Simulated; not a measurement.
# ZrAlN3: the cost of one run

Method: DFT PBE, scalar-relativistic, plane waves, PAW.

**1. The structure to begin with**

The structure is cubic, space group Pm-3m (No. 221). Conventional cell: a = 3.772 Å, b = 3.772 Å, c = 3.772 Å, α = 90.00°, β = 90.00°, γ = 90.00°. Zr (site symmetry m-3m) is surrounded by 12 N at 2.67 Å. Al (site symmetry m-3m) has 6 N at 1.89 Å as nearest neighbours. N (site symmetry 4/mmm) is surrounded by 2 Al at 1.89 Å and 4 Zr at 2.67 Å.

Coordinates:

```
Zr Al N
1.0
     3.77245    0.00000    0.00000
     0.00000    3.77245    0.00000
     0.00000    0.00000    3.77245
Zr Al N
1 1 3
Direct
  0.00000 0.00000 0.00000
  0.50000 0.50000 0.50000
  0.50000 0.50000 0.00000
  0.00000 0.50000 0.50000
  0.50000 0.00000 0.50000
```

Recipe of the guess: species swapped into a database cell of LaFeO3 (Pm-3m, No. 221), with Zr on the La sites, Al on the Fe sites and N on the O sites. Lengths come from tabulated atomic sizes and are only a guess.

**2. Probe: one point on a coarse mesh**

The input, input.yaml:

```yaml
crystal:
  lattice:
    - [3.77244542, 0.0, 0.0]
    - [0.0, 3.77244542, 0.0]
    - [0.0, 0.0, 3.77244542]
  atoms:
    - { symbol: Zr, position: [0.0, 0.0, 0.0] }
    - { symbol: Al, position: [0.5, 0.5, 0.5] }
    - { symbol: "N", position: [0.5, 0.5, 0.0] }
    - { symbol: "N", position: [0.0, 0.5, 0.5] }
    - { symbol: "N", position: [0.5, 0.0, 0.5] }
basis:
  ecutwfc: 420
kpoints:
  mp_grid: { grid: [4, 4, 4] }
hamiltonian:
  xc: pbe
scf:
  occupations: { method: gaussian, width: 0.1 }
  lower_state_search: "off"
output:
  forces: true
  stress: true
  eigenvalues: true
```

Run with:

```
> dft run input.yaml --threads 1 --pin off --max-ram 2560MiB --backend cpu --events-out ev --progress --plain --runs-dir out
```

What time and memory should one allow on 1 thread of Intel Xeon at 2.70GHz, shared host?

About 1.2 s, with a peak of 0.32 GiB.
